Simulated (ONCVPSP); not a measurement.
# Sb: generating and testing an ONCV potential

Task: generate the file, and judge it by its errors in other configurations, its logarithmic derivatives, its ghosts and its cutoff.

Program: ONCVPSP 4.0.1.1 (patched build). Reference atom: PBE, scalar-relativistic, spherical and spin-unpolarised. All values are calculated.

### 1 Settings

Typed settings, in words:

* element: antimony (Sb, Z = 51)
* type: optimised norm-conserving Vanderbilt (ONCV)
* frozen core: [Kr]
* valence charge: 15
* reference configuration: 4d10 5s1 5p4
* partial waves: 5s: rc 1.70 bohr, ncon 4, nbas 8, qcut 3.5 1/bohr, 2 projectors, debl 3.6 Ha; 5p: rc 2.30 bohr, ncon 4, nbas 7, qcut 3.7 1/bohr, 2 projectors, debl 3.4 Ha; 4d: rc 1.00 bohr, ncon 5, nbas 9, qcut 8.3 1/bohr, 1 projector
* local potential: polynomial inside 0.65 bohr (lpopt 5, dvloc0 -1 Ha)
* core correction: not asked for

### 2 The generation run

Contents of Sb.dat:

```
# ATOM AND REFERENCE CONFIGURATION
# atsym  z   nc   nv     iexc    psfile
  Sb 51.00    8    3        4      upf
#
#   n    l    f
    1    0    2.00
    2    0    2.00
    2    1    6.00
    3    0    2.00
    3    1    6.00
    3    2   10.00
    4    0    2.00
    4    1    6.00
    4    2   10.00
    5    0    1.00
    5    1    4.00
#
# PSEUDOPOTENTIAL AND OPTIMIZATION
# lmax
    2
#
#   l,   rc,      ep,       ncon, nbas, qcut
    0    1.70    0.00    4    8    3.50
    1    2.30    0.00    4    7    3.70
    2    1.00    0.00    5    9    8.30
#
# LOCAL POTENTIAL
# lloc, lpopt,  rc(5),   dvloc0
    4    5    0.65   -1.00
#
# VANDERBILT-KLEINMAN-BYLANDER PROJECTORs
# l, nproj, debl
    0    2    3.60
    1    2    3.40
    2    1    1.20
#
# MODEL CORE CHARGE
# icmod, fcfact, rcfact
    0    0.00    0.00
#
# LOG DERIVATIVE ANALYSIS
# epsh1, epsh2, depsh
   -3.00    5.00    0.02
#
# OUTPUT GRID
# rlmax, drl
    6.00    0.01
#
# TEST CONFIGURATIONS
# ncnf
    4
# nvcnf
#   n    l    f
    3
    4    2   10.00
    5    0    2.00
    5    1    3.00
#
    3
    4    2   10.00
    5    0    2.00
    5    1    2.00
#
    3
    4    2   10.00
    5    0    2.00
    5    1    1.00
#
    3
    4    2   10.00
    5    0    0.00
    5    1    5.00
#
```

Launch:

```sh
$ oncvpsp.x < Sb.dat > Sb.out
```

Output in Sb.out (without the consistency checks and plot data):

```text
ONCVPSP  (Optimized Norm-Conservinng Vanderbilt PSeudopotential)
scalar-relativistic version 4.0.1.1, modified

#   n    l    f        energy (Ha)
    1    0    2.00    -1.1137722E+03
    2    0    2.00    -1.6952828E+02
    2    1    6.00    -1.5219531E+02
    3    0    2.00    -3.3280315E+01
    3    1    6.00    -2.7630746E+01
    3    2   10.00    -1.9011879E+01
    4    0    2.00    -5.5234795E+00
    4    1    6.00    -3.7942120E+00
    4    2   10.00    -1.2827354E+00
    5    0    1.00    -5.0073549E-01
    5    1    4.00    -1.9868033E-01

Reference configufation results
  iterations    26
  all-electron total energy (Ha)   -6.48115270D+03

Begin loop to  construct optimized pseudo wave functions
and semi-local pseudopoentials for all angular momenta

   Wellstate for l =  0  n =  7
     eigenvalue =   3.0993
     asymptotic potential =   3.5993
     half-point radius =  3.2465

Calculating optimized projector #   1

 for l=   0

    Fraction of norm inside rc  0.262716
    Optimizing pswf for qcut=   3.49 a_B^-1,  ecut=   6.09 Ha
    Residual kinetic energy error=  2.21D-03 Ha

    Energy error per electron        Cutoff
         Ha          eV             Ha
         0.01000     0.27211        4.72
         0.00100     0.02721        7.78
         0.00010     0.00272       26.84
         0.00001     0.00027       60.17

Calculating optimized projector #   2

 for l=   0

    Fraction of norm inside rc  0.101629
    Optimizing pswf for qcut=   3.49 a_B^-1,  ecut=   6.09 Ha
    Residual kinetic energy error=  9.39D-02 Ha

    Energy error per electron        Cutoff
         Ha          eV             Ha
         0.01000     0.27211       14.68
         0.00100     0.02721       72.58
         0.00010     0.00272       85.21
         0.00001     0.00027      113.52

   Wellstate for l =  1  n =  8
     eigenvalue =   3.2013
     asymptotic potential =   3.7013
     half-point radius =  4.5459

Calculating optimized projector #   1

 for l=   1

    Fraction of norm inside rc  0.348860
    Optimizing pswf for qcut=   3.70 a_B^-1,  ecut=   6.83 Ha
    Residual kinetic energy error=  4.53D-04 Ha

    Energy error per electron        Cutoff
         Ha          eV             Ha
         0.01000     0.27211        1.83
         0.00100     0.02721        5.96
         0.00010     0.00272       14.79
         0.00001     0.00027       25.97

Calculating optimized projector #   2

 for l=   1

    Fraction of norm inside rc  0.112423
    Optimizing pswf for qcut=   3.70 a_B^-1,  ecut=   6.83 Ha
    Residual kinetic energy error=  2.85D-02 Ha

    Energy error per electron        Cutoff
         Ha          eV             Ha
         0.01000     0.27211        7.78
         0.00100     0.02721       20.74
         0.00010     0.00272       33.58
         0.00001     0.00027       38.31

Calculating optimized projector #   1

 for l=   2

    Fraction of norm inside rc  0.532444
    Optimizing pswf for qcut=   8.29 a_B^-1,  ecut=  34.35 Ha
    Residual kinetic energy error=  2.07D-02 Ha

    Energy error per electron        Cutoff
         Ha          eV             Ha
         0.01000     0.27211       38.22
         0.00100     0.02721      145.91
         0.00010     0.00272      275.38
         0.00001     0.00027      309.09

Construct Vanderbilt / Kleinmman-Bylander projectors

B matrix Hermiticity error, ll=   0
   1   2   -2.9609E-04

  Orthonormal projector coefficients  2.1877E+01  2.8908E+00

B matrix Hermiticity error, ll=   1
   1   2    1.5405E-04

  Orthonormal projector coefficients  1.1726E+01  9.9332E-01

Pseudoatom total energy  -80.112183

Diagnostic tests using Vanderbilt-Kleinman-Bylander pseudopotentials
  1 or more projectors used as specified by nproj input data

   l    rcore       rmatch      e in        delta e   norm test  slope test

   0   1.7042250   1.7559690  -0.5007355  -0.0000013   1.0000214   1.0000013
   0   1.7042250   1.7559690   3.0992645   0.0000032   1.0001352   1.0001352

   1   2.3121923   2.3823955  -0.1986803  -0.0000003   1.0000198   1.0000537
   1   2.3121923   2.3823955   3.2013197   0.0000615   1.0002382   1.0002382

   2   1.0007064   1.0310900  -1.2827354  -0.0000012   1.0000049   1.0000402

 Testing for bound ghosts
   n   l    E NL Schr. Eq   E Basis Diag.   E Cutoff

       0                      -20.052061     89.51  WARNING - GHOST(-)
   1   0       -0.500737       -0.494244     89.51

       1                      -10.104759     41.30  WARNING - GHOST(-)
   2   1       -0.198681       -0.195041     41.30

   3   2       -1.282737       -1.276119    343.51

 Testing for highly-localized positive-energy ghosts
       l    <radius>/rc     E Basis Diag.   E Cutoff

       1        0.934617        5.553955     41.30  WARNING - GHOST(+)

Test configuration 0

   n   l     f        eae           eps        diff
   1   0  2.0000-1113.77220619
   2   0  2.0000 -169.52827626
   2   1  6.0000 -152.19530998
   3   0  2.0000  -33.28031527
   3   1  6.0000  -27.63074560
   3   2 10.0000  -19.01187887
   4   0  2.0000   -5.52347955
   4   1  6.0000   -3.79421204
   4   2 10.0000   -1.28273538   -1.28273661   -1.24D-06
   5   0  1.0000   -0.50073549   -0.50073679   -1.30D-06
   5   1  4.0000   -0.19868033   -0.19868065   -3.14D-07

    Total energies and differences
      AE_ref= -6.48115270D+03  AE_tst= -6.48115270D+03  dif=  0.00D+00
      PS_ref= -8.01121827D+01  PS_tst= -8.01121827D+01  dif= -2.84D-14
      PSP excitation error=  2.84D-14

Test configuration 1

   n   l     f        eae           eps        diff
   1   0  2.0000-1113.71769235
   2   0  2.0000 -169.47480926
   2   1  6.0000 -152.14197159
   3   0  2.0000  -33.22614957
   3   1  6.0000  -27.57660970
   3   2 10.0000  -18.95781436
   4   0  2.0000   -5.46955942
   4   1  6.0000   -3.74060781
   4   2 10.0000   -1.23138386   -1.23122124    1.63D-04
   5   0  2.0000   -0.47152657   -0.47160361   -7.70D-05
   5   1  3.0000   -0.17742736   -0.17747915   -5.18D-05

    Total energies and differences
      AE_ref= -6.48115270D+03  AE_tst= -6.48145081D+03  dif= -2.98D-01
      PS_ref= -8.01121827D+01  PS_tst= -8.04103358D+01  dif= -2.98D-01
      PSP excitation error=  4.00D-05

Test configuration 2

   n   l     f        eae           eps        diff
   1   0  2.0000-1114.03413789
   2   0  2.0000 -169.78975401
   2   1  6.0000 -152.45709383
   3   0  2.0000  -33.54052377
   3   1  6.0000  -27.89099726
   3   2 10.0000  -19.27218047
   4   0  2.0000   -5.78291286
   4   1  6.0000   -4.05387737
   4   2 10.0000   -1.54373569   -1.54212954    1.61D-03
   5   0  2.0000   -0.75847059   -0.75848670   -1.61D-05
   5   1  2.0000   -0.44074538   -0.44080554   -6.02D-05

    Total energies and differences
      AE_ref= -6.48115270D+03  AE_tst= -6.48114516D+03  dif=  7.54D-03
      PS_ref= -8.01121827D+01  PS_tst= -8.01045461D+01  dif=  7.64D-03
      PSP excitation error= -9.59D-05

Test configuration 3

   n   l     f        eae           eps        diff
   1   0  2.0000-1114.40503870
   2   0  2.0000 -170.15759820
   2   1  6.0000 -152.82527887
   3   0  2.0000  -33.90719696
   3   1  6.0000  -28.25769439
   3   2 10.0000  -19.63884373
   4   0  2.0000   -6.14729266
   4   1  6.0000   -4.41798677
   4   2 10.0000   -1.90576267   -1.90159433    4.17D-03
   5   0  2.0000   -1.08105357   -1.08081713    2.36D-04
   5   1  1.0000   -0.73798249   -0.73790485    7.76D-05

    Total energies and differences
      AE_ref= -6.48115270D+03  AE_tst= -6.48055833D+03  dif=  5.94D-01
      PS_ref= -8.01121827D+01  PS_tst= -7.95175563D+01  dif=  5.95D-01
      PSP excitation error= -2.57D-04

Test configuration 4

   n   l     f        eae           eps        diff
   1   0  2.0000-1113.82404251
   2   0  2.0000 -169.57912532
   2   1  6.0000 -152.24601098
   3   0  2.0000  -33.33192349
   3   1  6.0000  -27.68232163
   3   2 10.0000  -19.06338401
   4   0  2.0000   -5.57482846
   4   1  6.0000   -3.84521792
   4   2 10.0000   -1.33144523   -1.33169066   -2.45D-04
   5   1  5.0000   -0.21843742   -0.21837607    6.13D-05

    Total energies and differences
      AE_ref= -6.48115270D+03  AE_tst= -6.48084697D+03  dif=  3.06D-01
      PS_ref= -8.01121827D+01  PS_tst= -7.98064455D+01  dif=  3.06D-01
      PSP excitation error= -8.04D-06
```

Wall time 4.8 s (1 thread of Neoverse-N1, shared host).

All-electron and pseudo partial waves u(r) = r·R(r), from the program's wave files:

| r (bohr) | 5s AE | 5s PS | 5p AE | 5p PS |
| --- | --- | --- | --- | --- |
| 0.115 | -0.0997 | 0.0034 | -0.0291 | 0.0021 |
| 0.230 | 0.2439 | 0.0116 | 0.1850 | 0.0089 |
| 0.345 | 0.0901 | 0.0280 | 0.0695 | 0.0211 |
| 0.460 | -0.2073 | 0.0547 | -0.1367 | 0.0395 |
| 0.575 | -0.3688 | 0.0931 | -0.2670 | 0.0645 |
| 0.690 | -0.3579 | 0.1442 | -0.2910 | 0.0961 |
| 0.805 | -0.2289 | 0.2078 | -0.2333 | 0.1338 |
| 0.920 | -0.0454 | 0.2813 | -0.1288 | 0.1767 |
| 1.035 | 0.1473 | 0.3612 | -0.0050 | 0.2243 |
| 1.150 | 0.3233 | 0.4437 | 0.1199 | 0.2761 |
| 1.265 | 0.4705 | 0.5259 | 0.2358 | 0.3312 |
| 1.380 | 0.5853 | 0.6040 | 0.3376 | 0.3885 |
| 1.495 | 0.6692 | 0.6727 | 0.4235 | 0.4459 |
| 1.610 | 0.7253 | 0.7254 | 0.4936 | 0.5005 |
| 1.725 | 0.7582 | 0.7582 | 0.5489 | 0.5493 |
| 1.840 | 0.7719 | 0.7718 | 0.5909 | 0.5898 |
| 1.955 | 0.7703 | 0.7703 | 0.6212 | 0.6204 |
| 2.070 | 0.7570 | 0.7570 | 0.6413 | 0.6410 |
| 2.185 | 0.7346 | 0.7346 | 0.6526 | 0.6526 |
| 2.300 | 0.7057 | 0.7057 | 0.6565 | 0.6565 |
| 2.415 | 0.6721 | 0.6721 | 0.6542 | 0.6542 |
| 2.530 | 0.6356 | 0.6356 | 0.6467 | 0.6467 |
| 2.645 | 0.5974 | 0.5974 | 0.6351 | 0.6350 |
| 2.760 | 0.5585 | 0.5585 | 0.6201 | 0.6200 |
| 2.875 | 0.5198 | 0.5198 | 0.6024 | 0.6024 |
| 2.990 | 0.4819 | 0.4819 | 0.5828 | 0.5828 |

### 3 The configuration tests of the same run

The tests as a table, with energies relative to 4d10 5s1 5p4.

| valence configuration | charge | ΔE all-electron (eV) | error AE − PS (meV) |
| --- | --- | --- | --- |
| 4d10 5s2 5p3 | 0 | -8.112 | +1.1 |
| 4d10 5s2 5p2 | +1 | 0.205 | -2.6 |
| 4d10 5s2 5p1 | +2 | 16.174 | -7.0 |
| 4d10 5s0 5p5 | 0 | 8.319 | -0.2 |

### 4 Logarithmic derivatives

Taken from the files of the generation run. The phase is arctan(r·R′/R) of the radial function R, unwrapped, with energies in Ha. A pole is an energy at which the radial function vanishes at the test radius. The pseudo phase is shifted by a multiple of π to meet the all-electron one at the reference energy. Levels narrower than the energy grid can be missing from the poles. The last column is the largest difference on the grid between −0.5 and +0.5 Ha.

| channel | radius (bohr) | reference (Ha) | poles AE | poles PS | window around the reference with phases within 0.05 rad (Ha) | largest difference near zero (rad) |
| --- | --- | --- | --- | --- | --- | --- |
| s | 1.72 | -0.50 | 3.20 | 1.63, 3.20 | below 1.6 | 0.004 |
| p | 2.34 | -0.20 | 1.22 | 1.21 | the whole range | 0.001 |
| d | 1.01 | -1.28 | 3.63 | 3.41 | the whole range | 0.002 |

Phases (rad) along the scan:

| E (Ha) | s AE | s PS | d AE | d PS |
| --- | --- | --- | --- | --- |
| -2.98 | 1.176 | 1.158 | -0.215 | -0.222 |
| -2.54 | 1.103 | 1.087 | -0.490 | -0.494 |
| -2.10 | 0.991 | 0.977 | -0.724 | -0.726 |
| -1.66 | 0.804 | 0.792 | -0.907 | -0.908 |
| -1.22 | 0.461 | 0.453 | -1.047 | -1.047 |
| -0.78 | -0.115 | -0.116 | -1.153 | -1.153 |
| -0.34 | -0.690 | -0.691 | -1.236 | -1.236 |
| 0.10 | -1.033 | -1.036 | -1.301 | -1.303 |
| 0.54 | -1.220 | -1.225 | -1.355 | -1.357 |
| 0.98 | -1.333 | -1.340 | -1.399 | -1.402 |
| 1.42 | -1.408 | -1.423 | -1.437 | -1.441 |
| 1.86 | -1.462 | -4.593 | -1.470 | -1.475 |
| 2.30 | -1.504 | -4.644 | -1.498 | -1.505 |
| 2.74 | -1.539 | -4.680 | -1.524 | -1.533 |
| 3.18 | -1.569 | -4.711 | -1.548 | -1.558 |
| 3.62 | -1.598 | -4.739 | -1.570 | -1.582 |
| 4.06 | -1.625 | -4.766 | -1.591 | -1.605 |
| 4.50 | -1.653 | -4.793 | -1.611 | -1.628 |
| 4.94 | -1.684 | -4.822 | -1.631 | -1.651 |

### 5 Plane-wave cutoff and ghosts

Read off the output, the cutoffs (Ha) at which the residual kinetic energy of the hardest occupied pseudo-wave falls to 1 and 0.1 mHa per electron: 146 Ha and 275 Ha.

The program's own ghost test: GHOST(-) flagged for s at -545.6 eV, p at -275.0 eV; GHOST(+) flagged for p at 151.1 eV.

Cutoff (Ha) at which the first wave of each channel reaches a given error (Ha per electron):

| error | s | p | d |
| --- | --- | --- | --- |
| 1.0e-02 | 4.7 | 1.8 | 38.2 |
| 3.2e-03 | 5.7 | 4.6 | 66.8 |
| 1.0e-03 | 7.8 | 6.0 | 145.9 |
| 3.2e-04 | 14.2 | 7.6 | 247.5 |
| 1.0e-04 | 26.8 | 14.8 | 275.4 |
| 3.2e-05 | 49.3 | 23.2 | 294.2 |
| 1.0e-05 | 60.2 | 26.0 | 309.1 |

### 6 What came out

```
                                                quantity                             value
  cutoffs for 1 and 0.1 mHa per electron, occupied waves                 146 Ha and 275 Ha
                                            bound ghosts  s at -545.64 eV, p at -274.96 eV
                                          GHOST(+) flags                       p at 151 eV
                            largest test error (AE − PS)        -7.0 meV, for 4d10 5s2 5p1
largest phase difference near zero energy, channels read                         0.004 rad
```

In words: It has a bound ghost (s, p), a state that the atom doesn't have, and that rules the file out. The worst unpolarised test, 4d10 5s2 5p1, is off by 7.0 meV on 16.2 eV; by total energies transferability rates as good. Atomic tests can pass in spite of a ghost, since they solve only for the levels asked. It counts as very hard, with 146 Ha needed at the looser tolerance. At the looser tolerance the 4d wave is the slowest; 5s needs 8 Ha. Near zero energy the phases of the channels with partial waves agree within 0.004 rad. The program also flags highly localised states, GHOST(+) (p).
